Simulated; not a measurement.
# Ga4BiN6: the cost of one run

Computed with an electronic-structure code (DFT PBE, scalar-relativistic, plane waves, PAW, unless a step's input says otherwise).

2 further runs of the same task are left out: 2 set aside as unsound or not needed.

### Step 1. Starting point

It takes space group P6_3mc (No. 186, hexagonal). Conventional cell: a = 3.218 Å, b = 3.218 Å, c = 5.243 Å, α = 90.00°, β = 90.00°, γ = 120.00°. Around Ga (site symmetry 3m) lie 4 N at 1.97 to 1.98 Å. N (site symmetry 3m) is surrounded by 4 Ga at 1.97 to 1.98 Å.

Coordinates:

```cif
data_structure
_symmetry_space_group_name_H-M 'P6_3mc'
_symmetry_Int_Tables_number 186
_cell_length_a 3.2184
_cell_length_b 3.2184
_cell_length_c 5.2432
_cell_angle_alpha 90.000
_cell_angle_beta 90.000
_cell_angle_gamma 120.000
_cell_volume 47.03
loop_
_atom_site_label
_atom_site_type_symbol
_atom_site_symmetry_multiplicity
_atom_site_Wyckoff_symbol
_atom_site_fract_x
_atom_site_fract_y
_atom_site_fract_z
_atom_site_occupancy
Ga1 Ga 2 b 0.66667 0.33333 0.49913 1
N1 N 2 b 0.66667 0.33333 0.87587 1
```

It goes back to an entry of the Materials Project.

It is the result of an earlier relaxation at this level (volume 11.76 Å³/atom; gap on the mesh: 1.71 eV).

### Step 2. The defect cell, relaxed

The supercell's rows are 0 0 1; 1 -1 0; 1 2 0 in vectors of the relaxed cell. Atom 1 is the Bi that will move.

input.yaml reads:

```yaml
crystal:
  lattice:
    - [0.0, 0.0, 5.2431684095]
    - [4.8275562239, -2.7871908853, 0.0]
    - [-1.0e-10, 5.5743817708, 0.0]
  atoms:
    - { symbol: Bi, position: [0.4991348631, 0.3333333333, 0.3333333333], spin: 1.0 }
    - { symbol: Ga, position: [0.4991348631, 0.0, 0.6666666667] }
    - { symbol: Ga, position: [0.4991348631, 0.6666666667, 1.0] }
    - { symbol: Ga, position: [0.9991348631, 0.6666666667, 0.6666666667] }
    - { symbol: Ga, position: [0.9991348631, 0.3333333333, 1.0] }
    - { symbol: "N", position: [0.8758651369, 0.3333333333, 0.3333333333] }
    - { symbol: "N", position: [0.8758651369, 0.0, 0.6666666667] }
    - { symbol: "N", position: [0.8758651369, 0.6666666667, 1.0] }
    - { symbol: "N", position: [0.3758651369, 0.0, 0.3333333333] }
    - { symbol: "N", position: [0.3758651369, 0.6666666667, 0.6666666667] }
    - { symbol: "N", position: [0.3758651369, 0.3333333333, 1.0] }
basis:
  ecutwfc: 420
  xc_grid: 2
kpoints:
  mp_grid: { grid: [3, 3, 3], shift: [0.0, 0.0, 0.0] }
hamiltonian:
  xc: pbe
scf:
  occupations: { method: gaussian, width: 0.02 }
output:
  forces: true
  stress: false
  eigenvalues: true
  populations: true
  write_density: true
  write_potential: true
  elf: true
  volumetric_format: npy
magnetization:
  spin_polarized: true
relax:
  adjacent_minimum: "off"
  f_tol: 0.02
  max_steps: 60
```

The run is started by

```console
dft run input.yaml --threads 4 --pin off --max-ram 10240MiB --backend cpu --events-out ev --progress --plain --runs-dir out
```

Q: Estimate wall time and peak memory on 4 threads of AMD EPYC 9R45 (Zen 5), shared host.

About 17 s, with a peak of 0.65 GiB.
